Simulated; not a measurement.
# AsI: one candidate of a structure search, part 2 of 2

Where does this trial cell of AsI go when cell and atoms are let free?

DFT PBE, scalar-relativistic, plane waves, PAW.

### Step 4. Relaxing again on a mesh for the new cell

input.yaml reads:

```yaml
crystal:
  lattice:
    - [3.9926420288, -2.5e-09, 0.0]
    - [-1.9963210122, 3.4577294264, 0.0]
    - [0.0, 0.0, 8.2498490605]
  atoms:
    - { symbol: As, position: [0.3333333333, 0.6666666667, 0.25] }
    - { symbol: As, position: [0.6666666667, 0.3333333333, 0.75] }
    - { symbol: I, position: [0.0, 0.0, 0.0] }
    - { symbol: I, position: [0.0, 0.0, 0.5] }
basis:
  ecutwfc: 420
kpoints:
  mp_grid: { grid: [12, 12, 6] }
hamiltonian:
  xc: pbe
scf:
  occupations: { method: gaussian, width: 0.1 }
output:
  forces: true
  stress: true
  eigenvalues: true
relax:
  adjacent_minimum: "off"
  f_tol: 0.01
  max_steps: 80
  cell: { stress_tol: 0.05 }
```

Command:

```sh
> dft run input.yaml --threads 1 --pin off --max-ram 2048MiB --backend cpu --events-out ev --progress --plain --runs-dir out
```

Output (excerpt; [...] marks lines left out):

```text
Warning: RAYON_NUM_THREADS=1 ignored (pool sized by the plan → 1); use --threads N
[...]
Pseudopotentials: kind: paw
Pseudopotential: As, paw, valence charge 15, recommended cutoff 420 eV (normal), As.paw
Pseudopotential: I, paw, valence charge 17, recommended cutoff 420 eV (normal), I.paw
Functional definition: PBE
[...]
Crystal: 4 atoms, lattice volume = 113.893 Å³
Basis set: ecut = 420 eV, 2247 PW (Γ), exchange–correlation on 54×54×120 points (8 copies of the dense FFT grid, shifted against one another)
Bands: 39, of which v1, the nominal top of the filled ones, is band 32 counted from 1 (31 counted from 0)
Symmetry: 24 space group operations
Space group: P63/mmc (ITA 194), of the structure as read, at distance tolerance 4.8e-5 Å
k-points: 76 of 864
[...]
SCF iter   1: F=—  HF=-24735.813092 eV  |F-HF|=—  |Δ(HF+E_count)|=         —  Δρ=2.20e-3  dr2=7.97e-3  ethr=1.77e-3  ⟨swp⟩=8.5  Hψ=13149  notcnv=0
[...]
  atom   4  I     -0.00000000     0.00000000    -0.00000000
[...]
--- Stress (GPa, compression-positive) ---
        0.016709      -0.000000       0.000000
       -0.000000       0.016709      -0.000000
        0.000000      -0.000000       0.031489
  P = ⅓ Tr σ = 0.0216 GPa (0.216 kbar)
--- Band table (eV; the first three rows and the last of 76) ---
[...]
--- Relaxed structure (3 steps of the walk, 3 accepted, 1 SCFs on fresh bases) ---
  F+E_penalty+E_count = -24735.81321786 eV   max|allowed force component| = 3.180e-18 eV/Å   (the final SCF, on the basis selected at the relaxed cell)
  cell:  # Å, volume = 113.2307 Å³
    - [3.957965382615416, -2.49828274792796e-9, 0.0]
    - [-1.9789826891441318, 3.427698569893487, 0.0]
    - [0.0, 0.0, 8.346216250728387]
  atoms:
    - { symbol: As, position: [0.3333333333333333, 0.6666666666666666, 0.25] }
    - { symbol: As, position: [0.6666666666666667, 0.3333333333333333, 0.75] }
    - { symbol: I, position: [-1.5357833415118344e-34, 3.452194139674067e-35, 0.0] }
    - { symbol: I, position: [-1.3792407713989847e-34, 3.568234280339993e-35, 0.5] }
```

Run time: 59 s. Hardware: 1 thread of Arm Neoverse V2, shared host; peak memory 0.54 GiB.

Step by step:

| step | E - E(step 1) (eV/cell) | largest force component (eV/Å) | pressure (GPa) | volume (Å³) |
| --- | --- | --- | --- | --- |
| 1 | 0.0000 | 0.0000 | 0.01 | 113.89 |
| 2 | -0.0012 | 0.0000 | -0.04 | 113.76 |
| 3 | -0.0019 | 0.0000 | 0.02 | 113.23 |
| 4 | -0.0018 | 0.0000 | 0.02 | 113.23 |

Step 1 is the start. Step 4 repeats the geometry before it on a plane-wave basis chosen anew for that cell, so its energy need not be comparable with the rows above.

|  | before | after | change |
| --- | --- | --- | --- |
| a (Å) | 3.993 | 3.958 | -0.9 % |
| b (Å) | 3.993 | 3.958 | -0.9 % |
| c (Å) | 8.250 | 8.346 | +1.2 % |
| volume (Å³/atom) | 28.47 | 28.31 | -0.6 % |
| shortest distance (Å) | 3.093 | 3.094 | 0.0 % |
| space group (0.01 Å) | P6_3/mmc | P6_3/mmc | same |

Forces and stress were held to the start's 24 operations: a distortion of lower symmetry was not tested.

### Step 5. Changing settings: mp_grid.shift [0.5, 0.5, 0.5], dr2_threshold 1.0e-06

input.yaml reads:

```yaml
crystal:
  lattice:
    - [3.9579653826, -2.5e-09, 0.0]
    - [-1.9789826891, 3.4276985699, 0.0]
    - [0.0, 0.0, 8.3462162507]
  atoms:
    - { symbol: As, position: [0.3333333333, 0.6666666667, 0.25] }
    - { symbol: As, position: [0.6666666667, 0.3333333333, 0.75] }
    - { symbol: I, position: [0.0, 0.0, 0.0] }
    - { symbol: I, position: [0.0, 0.0, 0.5] }
basis:
  ecutwfc: 420
kpoints:
  mp_grid: { grid: [12, 12, 6], shift: [0.5, 0.5, 0.5] }
hamiltonian:
  xc: pbe
scf:
  occupations: { method: gaussian, width: 0.1 }
  convergence: { dr2_threshold: 1.0e-06 }
output:
  forces: true
  eigenvalues: true
  stress: true
```

Command:

```sh
> dft run input.yaml --threads 1 --pin off --max-ram 2048MiB --backend cpu --events-out ev --progress --plain --runs-dir out
```

Output (excerpt; [...] marks lines left out):

```text
Warning: crystal.symmetry: narrowed to the stabiliser of the k-point mesh — unitary ops 24 → 8; excluded 16 operations that carry a point of the 12×12×6 mesh (shift [0.5, 0.5, 0.5]) off the mesh (the run samples exactly the mesh kpoints.mp_grid names, as under crystal.symmetry.detect: [...]
Warning: scf.convergence.dr2_threshold = 1e-6 eV is looser than this run's default, which is 1e-7 eV or tighter. The error in the forces grows as the threshold's square root, so leave the key out unless less accurate forces are enough
Warning: output.stress: scf.convergence.dr2_threshold = 1e-6 eV is looser than the 4e-10 eV advised for a printed stress (1e-10 eV for each atom of the cell: 4). What an SCF threshold leaves in a stress goes as its square root, and in the free energy as the threshold itself, and one [...]
Warning: RAYON_NUM_THREADS=1 ignored (pool sized by the plan → 1); use --threads N
[...]
[... 4 set-up lines as earlier in the session ...]
[...]
Crystal: 4 atoms, lattice volume = 113.231 Å³
Basis set: ecut = 420 eV, 2247 PW (Γ), exchange–correlation on 54×54×120 points (8 copies of the dense FFT grid, shifted against one another)
Bands: 39, of which v1, the nominal top of the filled ones, is band 32 counted from 1 (31 counted from 0)
Symmetry: 8 space group operations
k-points: 126 of 864
[...]
SCF iter   1: F=—  HF=-24735.811692 eV  |F-HF|=—  |Δ(HF+E_count)|=         —  Δρ=2.15e-3  dr2=7.48e-3  ethr=1.77e-3  ⟨swp⟩=8.8  Hψ=22171  notcnv=0
[...]
SCF iter   7: F=-24735.810218 eV  HF=-24735.810218 eV  |F-HF|=4.46e-8  |Δ(HF+E_count)|=   8.19e-7  Δρ=7.63e-6  dr2=8.22e-8  ethr=1.56e-9  ⟨swp⟩=5.4  Hψ=20272  notcnv=0
[...]
SCF converged after 7 iterations
Free energy (F): -24735.810218 eV
[...]
E sigma→0 (E₀):  -24735.802300 eV
Entropy (-TS):   -0.015836 eV (-3.959 meV/atom)
Fermi energy:    9.457375 eV
[...]
--- Forces (eV/Å), atoms counted from 1 ---
  atom   1  As    -0.00759974     0.00438771     0.00000000
  atom   2  As     0.00759974    -0.00438771     0.00000000
  atom   3  I     -0.00000000     0.00000000     0.00000000
  atom   4  I     -0.00000000     0.00000000     0.00000000
[...]
--- Stress (GPa, compression-positive) ---
        0.140093      -0.017972       0.000000
       -0.017972       0.119341       0.000000
        0.000000       0.000000      -0.104166
  P = ⅓ Tr σ = 0.0518 GPa (0.518 kbar)
--- Band table (eV; the first three rows and the last of 126) ---
[...]
```

Wall time 26 s (1 thread of Arm Neoverse V2, shared host); peak memory 0.62 GiB.

| run | ending | energy change | pressure (GPa) | gap (eV) | force (eV/Å) | cycles | time |
| --- | --- | --- | --- | --- | --- | --- | --- |
| step 4 | converged | 0 | 0.0 | 0.00 | 0.00 | - | 59 s |
| variant | converged | +0.7 meV/atom | 0.1 | 0.00 | 0.01 | 7 | 26 s |

Changing the k-point mesh and convergence setting moves the energy by +0.7 meV/atom. The energy is not variational in the mesh, so the sign tells nothing.

### Step 6. Summary of results

The summary covers parts 1 to 2. Changes of volume or cell count from the first structure of part 1.

| quantity | value |
| --- | --- |
| symmetry at the end (tolerance 0.05 Å) | space group P6_3/mmc (No. 194) |
| conventional cell | a = 3.958 Å, b = 3.958 Å, c = 8.346 Å, α = 90.00°, β = 90.00°, γ = 120.00° |
| volume | 28.31 Å³/atom |
| energy over the elements | +0.57 eV/atom |
| gap on the mesh | none (metal) |

In words: The space group P6_3/mmc (No. 194) is kept, and the volume per atom shrinks by 11.4 % from the first guess. With a positive formation energy it can't be a ground state. No finished test with a distortion of lower symmetry is shown, so the end may be a saddle point. Spin-orbit coupling is left out for I.
